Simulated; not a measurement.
# CH5BO2Si: two torsions

A grid of calculations on CH5BO2Si, SMILES O=C([SiH3])BO, to see where the energy is lowest and how it rises around there.

Method: RKS r2SCAN-D4/def2-SVP; program: unnamed code.

### 1 The system as given

SMILES `O=C([SiH3])BO`, 10 atoms, charge 0, spin multiplicity 1.

Atoms are counted from 1 here; the program's logs count them from 0.

Bond lengths: O1–C2 1.239 Å, C2–Si3 1.945 Å, C2–B4 1.641 Å, Si3–H6 1.501 Å, Si3–H7 1.506 Å, Si3–H8 1.506 Å, B4–O5 1.344 Å, B4–H9 1.214 Å, O5–H10 0.998 Å. Angles: O1–C2–Si3 121.4°, O1–C2–B4 114.1°, Si3–C2–B4 124.5°, C2–Si3–H6 111.4°, C2–Si3–H7 108.0°, C2–Si3–H8 107.8°, H6–Si3–H7 110.8°, H6–Si3–H8 110.6°, H7–Si3–H8 108.2°, C2–B4–O5 111.9°, C2–B4–H9 127.3°, O5–B4–H9 120.9°, B4–O5–H10 105.2°.

As a file:

```xyz
10
charge 0, multiplicity 1
O     0.0946    1.7105    0.0613
C     0.0334    0.4737    0.0083
Si   -0.0914   -0.6046    1.6224
B     0.0655   -0.1342   -1.5155
O     0.1636    0.8364   -2.4394
H    -0.0143    0.2458    2.8564
H     1.0276   -1.6123    1.5975
H    -1.3979   -1.3528    1.5752
H     0.0152   -1.3028   -1.8420
H     0.1868    1.6893   -1.9214
```

This geometry comes from a loose relaxation at PBE in a small basis, which is not shown.

### 2 Relaxing the molecule

Input file input.yaml:

```yaml
crystal:
  periodic: [false, false, false]
  atoms:
    - { symbol: O, position_ang: [0.094567, 1.710541, 0.061322] }
    - { symbol: C, position_ang: [0.033394, 0.473728, 0.008269] }
    - { symbol: Si, position_ang: [-0.091362, -0.604592, 1.622406] }
    - { symbol: B, position_ang: [0.065525, -0.134244, -1.515461] }
    - { symbol: O, position_ang: [0.163639, 0.83638, -2.43938] }
    - { symbol: H, position_ang: [-0.014305, 0.24576, 2.856351] }
    - { symbol: H, position_ang: [1.027586, -1.612312, 1.597492] }
    - { symbol: H, position_ang: [-1.397917, -1.352808, 1.575227] }
    - { symbol: H, position_ang: [0.015191, -1.30283, -1.842032] }
    - { symbol: H, position_ang: [0.186782, 1.689278, -1.921395] }
basis:
  gaussian: { orbitals: def2-SVP }
hamiltonian:
  xc: r2scan
  dispersion: d4
output:
  forces: true
relax:
  f_tol: 0.003
  max_steps: 120
```

Command:

```
$ dft run input.yaml --threads 1 --pin off --max-ram 2560MiB --backend cpu --events-out ev --progress --plain --runs-dir out
```

Standard output (excerpt; [...] marks lines left out):

```text
Warning: RAYON_NUM_THREADS=1 ignored (pool sized by the plan → 1); use --threads N
[...]
Functional definition: r2SCAN
[...]
1084 factors; their error is unknown
[...]
mean field -13755.74618389 eV, -505.5143482784 hartree, gradient 8.5e-6 eV, S^2 0.000000; 0 other end points of the search recorded, 0 dependent functions left out
[...]
reference -13755.74619416 eV, -505.5143486558 hartree; 23, 23 occupied and 76, 76 virtual orbitals, 1084 factors
relax step   1: F+E_penalty+E_count = -13755.79312671 eV  Δ(F+E_penalty+E_count) = +0.000e0 eV  max|allowed force component| = 6.279e-1 eV/Å  Δτ_max = 0.0000 Å  (28 SCF iters, accepted)
[...]
relax step   4: F+E_penalty+E_count = -13755.80657391 eV  Δ(F+E_penalty+E_count) = -5.788e-4 eV  max|allowed force component| = 6.522e-2 eV/Å  Δτ_max = 0.0110 Å  (30 SCF iters, accepted)
[...]
relax step   7: F+E_penalty+E_count = -13755.80713887 eV  Δ(F+E_penalty+E_count) = -3.639e-5 eV  max|allowed force component| = 3.012e-3 eV/Å  Δτ_max = 0.0063 Å  (23 SCF iters, accepted)
[...]
relax step  10: F+E_penalty+E_count = -13755.80716961 eV  Δ(F+E_penalty+E_count) = -9.106e-6 eV  max|allowed force component| = 8.974e-3 eV/Å  Δτ_max = 0.0097 Å  (31 SCF iters, accepted)
[...]
relax step  13: F+E_penalty+E_count = -13755.80717560 eV  Δ(F+E_penalty+E_count) = -6.828e-7 eV  max|allowed force component| = 4.216e-3 eV/Å  Δτ_max = 0.0029 Å  (24 SCF iters, accepted)
[...]
relax step  14: F+E_penalty+E_count = -13755.80717769 eV  Δ(F+E_penalty+E_count) = -2.086e-6 eV  max|allowed force component| = 8.872e-4 eV/Å  Δτ_max = 0.0007 Å  (20 SCF iters, accepted)
1084 factors; their error is unknown
mean field -13755.76020018 eV, -505.5148633675 hartree, gradient 5.4e-5 eV, S^2 0.000000; 1 other end points of the search recorded, 0 dependent functions left out
[...]
reference -13755.76021043 eV, -505.5148637441 hartree; 23, 23 occupied and 76, 76 virtual orbitals, 1084 factors
Total energy: -13755.80718794 eV, -505.5165901357 hartree
Atom 0 at     0.139894     1.697681     0.082993 Å, force    -0.000253    -0.000051    -0.000095 eV/Å
Atom 1 at     0.045394     0.471767     0.016746 Å, force     0.000025    -0.000258     0.000196 eV/Å
Atom 2 at    -0.090901    -0.608521     1.620042 Å, force    -0.000087     0.000784    -0.000539 eV/Å
Atom 3 at     0.046972    -0.125576    -1.506854 Å, force     0.000300    -0.000803    -0.000163 eV/Å
Atom 4 at     0.151940     0.830639    -2.434705 Å, force    -0.000887     0.000574    -0.000144 eV/Å
Atom 5 at    -0.062057     0.243591     2.840987 Å, force    -0.000028    -0.000337     0.000154 eV/Å
Atom 6 at     1.047958    -1.577430     1.621100 Å, force    -0.000145    -0.000102     0.000155 eV/Å
Atom 7 at    -1.365881    -1.386049     1.544611 Å, force     0.000206    -0.000104     0.000213 eV/Å
Atom 8 at    -0.034239    -1.286581    -1.824646 Å, force     0.000113     0.000592     0.000252 eV/Å
Atom 9 at     0.204020     1.689381    -1.957475 Å, force     0.000757    -0.000293    -0.000029 eV/Å
Dipole moment:    -0.015980    -0.138096     0.156395 e Å
```

Run time: 77 s. Hardware: 1 thread of Arm Neoverse V2, shared host; peak memory 0.17 GiB.

The steps of the relaxation:

```csv
step,energy from step 1 (eV),largest force component (eV/Å)
1,0.0000,0.6279
2,-0.0116,0.2610
3,-0.0129,0.0796
4,-0.0134,0.0652
5,-0.0138,0.0589
6,-0.0140,0.0236
7,-0.0140,0.0030
8,-0.0140,0.0072
9,-0.0140,0.0108
10,-0.0140,0.0090
11,-0.0140,0.0099
12,-0.0140,0.0063
13,-0.0140,0.0042
14,-0.0141,0.0009
```

Distances of close pairs at the start and the end, largest changes first:

```csv
bond,before (Å),after (Å),change (Å)
O5–H10,0.998,0.984,-0.014
Si3–H6,1.501,1.489,-0.011
Si3–H8,1.506,1.495,-0.011
Si3–H7,1.506,1.495,-0.011
O1–C2,1.239,1.231,-0.008
B4–H9,1.214,1.206,-0.008
B4–O5,1.344,1.337,-0.007
C2–Si3,1.945,1.938,-0.007
```

### 3 Setting up the map

- dihedral Si3–C2–B4–O5: 10 values from −180 to 144 °, periodic
- dihedral C2–B4–O5–H10: 10 values from −180 to 144 °, periodic

Nothing else is relaxed (all other coordinates rigid). Energies count from the relaxed molecule at the same level. Points are written as (first, second).

Below, 3 of the grid's runs; all are launched alike.

### 4 The run at (−144°, 0°)

Input file input.yaml:

```yaml
crystal:
  periodic: [false, false, false]
  atoms:
    - { symbol: O, position_ang: [0.139894, 1.697681, 0.082993] }
    - { symbol: C, position_ang: [0.045394, 0.471767, 0.016746] }
    - { symbol: Si, position_ang: [-0.090901, -0.608521, 1.620042] }
    - { symbol: B, position_ang: [0.046972, -0.125576, -1.506854] }
    - { symbol: O, position_ang: [0.854317, 0.555214, -2.325995] }
    - { symbol: H, position_ang: [-0.062057, 0.243591, 2.840987] }
    - { symbol: H, position_ang: [1.047958, -1.57743, 1.6211] }
    - { symbol: H, position_ang: [-1.365881, -1.386049, 1.544611] }
    - { symbol: H, position_ang: [-0.585745, -1.070394, -1.909976] }
    - { symbol: H, position_ang: [1.264109, 1.273794, -1.793442] }
basis:
  gaussian: { orbitals: def2-SVP }
hamiltonian:
  xc: r2scan
  dispersion: d4
output:
  forces: true
```

Command:

```
$ dft run input.yaml --threads 1 --pin off --max-ram 2560MiB --backend cpu --events-out ev --progress --plain --runs-dir out
```

Standard output (excerpt; [...] marks lines left out):

```text
Warning: RAYON_NUM_THREADS=1 ignored (pool sized by the plan → 1); use --threads N
[...]
[... 1 set-up line as earlier in the session ...]
[...]
1084 factors; their error is unknown
[...]
mean field -13755.62111562 eV, -505.5097521043 hartree, gradient 7.8e-6 eV, S^2 0.000000; 0 other end points of the search recorded, 0 dependent functions left out
[...]
reference -13755.62112579 eV, -505.5097524779 hartree; 23, 23 occupied and 76, 76 virtual orbitals, 1084 factors
Total energy: -13755.66826618 eV, -505.5114848553 hartree
Atom 0 at     0.139894     1.697681     0.082993 Å, force     0.225694    -0.034282     0.082620 eV/Å
Atom 1 at     0.045394     0.471767     0.016746 Å, force    -0.315165    -0.105164    -0.240643 eV/Å
Atom 2 at    -0.090901    -0.608521     1.620042 Å, force    -0.104896    -0.028609     0.038416 eV/Å
Atom 3 at     0.046972    -0.125576    -1.506854 Å, force     0.068873    -0.052065     0.499928 eV/Å
Atom 4 at     0.854317     0.555214    -2.325995 Å, force     0.316207     0.287831     0.068763 eV/Å
Atom 5 at    -0.062057     0.243591     2.840987 Å, force     0.016897     0.001161     0.003799 eV/Å
Atom 6 at     1.047958    -1.577430     1.621100 Å, force     0.012096    -0.008699    -0.000216 eV/Å
Atom 7 at    -1.365881    -1.386049     1.544611 Å, force     0.008557    -0.015330     0.019723 eV/Å
Atom 8 at    -0.585745    -1.070394    -1.909976 Å, force    -0.011921     0.008634    -0.022175 eV/Å
Atom 9 at     1.264109     1.273794    -1.793442 Å, force    -0.216343    -0.053477    -0.450215 eV/Å
Dipole moment:     0.094753    -0.179940     0.134449 e Å
```

Wall time 5.2 s (1 thread of Arm Neoverse V2, shared host); peak memory 0.14 GiB.

On the map this point reads 13 kJ/mol.

### 5 Point (−180°, 0°)

Changes to input.yaml since step 4:

```diff
@@ -7,3 +7,3 @@
     - { symbol: B, position_ang: [0.046972, -0.125576, -1.506854] }
-    - { symbol: O, position_ang: [0.854317, 0.555214, -2.325995] }
+    - { symbol: O, position_ang: [0.151929, 0.83064, -2.434706] }
     - { symbol: H, position_ang: [-0.062057, 0.243591, 2.840987] }
@@ -11,4 +11,4 @@
     - { symbol: H, position_ang: [-1.365881, -1.386049, 1.544611] }
-    - { symbol: H, position_ang: [-0.585745, -1.070394, -1.909976] }
-    - { symbol: H, position_ang: [1.264109, 1.273794, -1.793442] }
+    - { symbol: H, position_ang: [-0.03423, -1.286581, -1.824646] }
+    - { symbol: H, position_ang: [0.204348, 1.689355, -1.957465] }
 basis:
```

Command:

```
$ dft run input.yaml --threads 1 --pin off --max-ram 2560MiB --backend cpu --events-out ev --progress --plain --runs-dir out
```

Standard output (excerpt; [...] marks lines left out):

```text
Warning: RAYON_NUM_THREADS=1 ignored (pool sized by the plan → 1); use --threads N
[...]
[... 1 set-up line as earlier in the session ...]
[...]
1084 factors; their error is unknown
[...]
mean field -13755.76020062 eV, -505.5148633835 hartree, gradient 7.4e-6 eV, S^2 0.000000; 0 other end points of the search recorded, 0 dependent functions left out
[...]
reference -13755.76021086 eV, -505.5148637601 hartree; 23, 23 occupied and 76, 76 virtual orbitals, 1084 factors
Total energy: -13755.80718837 eV, -505.5165901516 hartree
Atom 0 at     0.139894     1.697681     0.082993 Å, force    -0.000105    -0.000148    -0.000131 eV/Å
Atom 1 at     0.045394     0.471767     0.016746 Å, force     0.000248    -0.000204     0.000225 eV/Å
Atom 2 at    -0.090901    -0.608521     1.620042 Å, force    -0.000174     0.000762    -0.000558 eV/Å
Atom 3 at     0.046972    -0.125576    -1.506854 Å, force     0.000203    -0.000784    -0.000172 eV/Å
Atom 4 at     0.151929     0.830640    -2.434706 Å, force     0.000050     0.000472    -0.000105 eV/Å
Atom 5 at    -0.062057     0.243591     2.840987 Å, force    -0.000022    -0.000322     0.000171 eV/Å
Atom 6 at     1.047958    -1.577430     1.621100 Å, force    -0.000141    -0.000071     0.000139 eV/Å
Atom 7 at    -1.365881    -1.386049     1.544611 Å, force     0.000211    -0.000126     0.000229 eV/Å
Atom 8 at    -0.034230    -1.286581    -1.824646 Å, force    -0.000155     0.000611     0.000241 eV/Å
Atom 9 at     0.204348     1.689355    -1.957465 Å, force    -0.000114    -0.000190    -0.000039 eV/Å
Dipole moment:    -0.015874    -0.138104     0.156400 e Å
```

Wall time 5.2 s (1 thread of Arm Neoverse V2, shared host); peak memory 0.14 GiB.

On the map this point reads 0 kJ/mol.

### 6 Grid point (−180°, 144°)

Changes to input.yaml since step 5:

```diff
@@ -12,3 +12,3 @@
     - { symbol: H, position_ang: [-0.03423, -1.286581, -1.824646] }
-    - { symbol: H, position_ang: [0.204348, 1.689355, -1.957465] }
+    - { symbol: H, position_ang: [0.70142, 0.464184, -3.163861] }
 basis:
```

Command:

```
$ dft run input.yaml --threads 1 --pin off --max-ram 2560MiB --backend cpu --events-out ev --progress --plain --runs-dir out
```

Standard output (excerpt; [...] marks lines left out):

```text
Warning: RAYON_NUM_THREADS=1 ignored (pool sized by the plan → 1); use --threads N
[...]
[... 1 set-up line as earlier in the session ...]
[...]
1084 factors; their error is unknown
[...]
mean field -13755.22260869 eV, -505.4951072447 hartree, gradient 1.1e-5 eV, S^2 0.000000; 0 other end points of the search recorded, 0 dependent functions left out
[...]
reference -13755.22261895 eV, -505.4951076216 hartree; 23, 23 occupied and 76, 76 virtual orbitals, 1084 factors
Total energy: -13755.26925379 eV, -505.4968214202 hartree
Atom 0 at     0.139894     1.697681     0.082993 Å, force     0.018300    -0.459597     0.358319 eV/Å
Atom 1 at     0.045394     0.471767     0.016746 Å, force    -0.351488     0.593488    -0.347479 eV/Å
Atom 2 at    -0.090901    -0.608521     1.620042 Å, force     0.038871    -0.013801    -0.035219 eV/Å
Atom 3 at     0.046972    -0.125576    -1.506854 Å, force    -0.322066    -0.038546     0.740592 eV/Å
Atom 4 at     0.151929     0.830640    -2.434706 Å, force     1.384856    -0.144292    -0.894996 eV/Å
Atom 5 at    -0.062057     0.243591     2.840987 Å, force     0.003977    -0.009490     0.006734 eV/Å
Atom 6 at     1.047958    -1.577430     1.621100 Å, force     0.006213    -0.046788     0.048621 eV/Å
Atom 7 at    -1.365881    -1.386049     1.544611 Å, force    -0.012895    -0.031843     0.025795 eV/Å
Atom 8 at    -0.034230    -1.286581    -1.824646 Å, force     0.253780    -0.272667     0.113984 eV/Å
Atom 9 at     0.701420     0.464184    -3.163861 Å, force    -1.019549     0.423536    -0.016350 eV/Å
Dipole moment:     0.153231    -0.469856    -0.344425 e Å
```

Run time: 5.1 s. Hardware: 1 thread of Arm Neoverse V2, shared host; peak memory 0.14 GiB.

That is 52 kJ/mol from the zero.

### 7 All points together

100 points were computed. Energies in kJ/mol, from the relaxed molecule at the same level:

```
dihedral C2–B4–O5–H10 (°) ↓, dihedral Si3–C2–B4–O5 (°) →  −180  −144  −108  −72  −36   0  36  72  108  144
                                                     144    52    52    52   52   51  47  43  40   43   48
                                                     108    93    93    92   93   95  92  86  80   82   88
                                                      72    91    93    91   90   95  97  95  89   84   84
                                                      36    36    48    52   51   57  60  59  55   45   32
                                                       0     0    13    29   34   36  42  36  34   29   13
                                                     −36    36    32    45   55   59  60  57  51   52   48
                                                     −72    91    84    84   89   95  97  95  90   91   93
                                                    −108    93    88    82   80   86  92  95  93   92   93
                                                    −144    52    48    43   40   43  47  51  52   52   52
                                                    −180    30    28    27   25   25  25  25  25   27   28
```

The dipole moment (D) at each point:

```
dihedral C2–B4–O5–H10 (°) ↓, dihedral Si3–C2–B4–O5 (°) →  −180  −144  −108   −72   −36     0    36    72   108   144
                                                     144  2.89  3.21  3.44  3.43  3.28  3.10  2.84  2.60  2.56  2.68
                                                     108  2.45  2.99  3.38  3.41  3.14  2.80  2.38  1.89  1.70  1.97
                                                      72  1.85  2.53  3.01  3.15  2.94  2.53  2.05  1.38  0.80  1.12
                                                      36  1.19  1.86  2.41  2.70  2.67  2.40  2.06  1.54  0.85  0.64
                                                       0  1.01  1.17  1.66  2.11  2.35  2.38  2.35  2.11  1.66  1.17
                                                     −36  1.19  0.64  0.85  1.54  2.06  2.40  2.67  2.70  2.41  1.86
                                                     −72  1.85  1.12  0.80  1.38  2.05  2.53  2.94  3.15  3.01  2.53
                                                    −108  2.45  1.97  1.70  1.89  2.38  2.80  3.14  3.41  3.38  2.99
                                                    −144  2.89  2.68  2.56  2.60  2.84  3.10  3.28  3.43  3.44  3.21
                                                    −180  3.06  3.12  3.17  3.16  3.19  3.22  3.19  3.16  3.17  3.12
```

### 8 What came out

| quantity | value |
| --- | --- |
| lowest point | (−180°, 0°), 0 kJ/mol |
| highest computed point | (0°, 72°), 97 kJ/mol above the lowest |
| dipole moment (D) | 0.64 at (−144°, −36°) to 3.44 at (108°, −144°); 1.01 at the lowest point |
| time for the whole task | 11 min on 1 thread, shared host |

The lowest computed point is at (−180°, 0°), which is the relaxed molecule at the same level itself. The highest computed point, (0°, 72°), lies 97 kJ/mol above the lowest. Between some neighbouring points the energy changes steeply; a change of electronic state there was not ruled out.
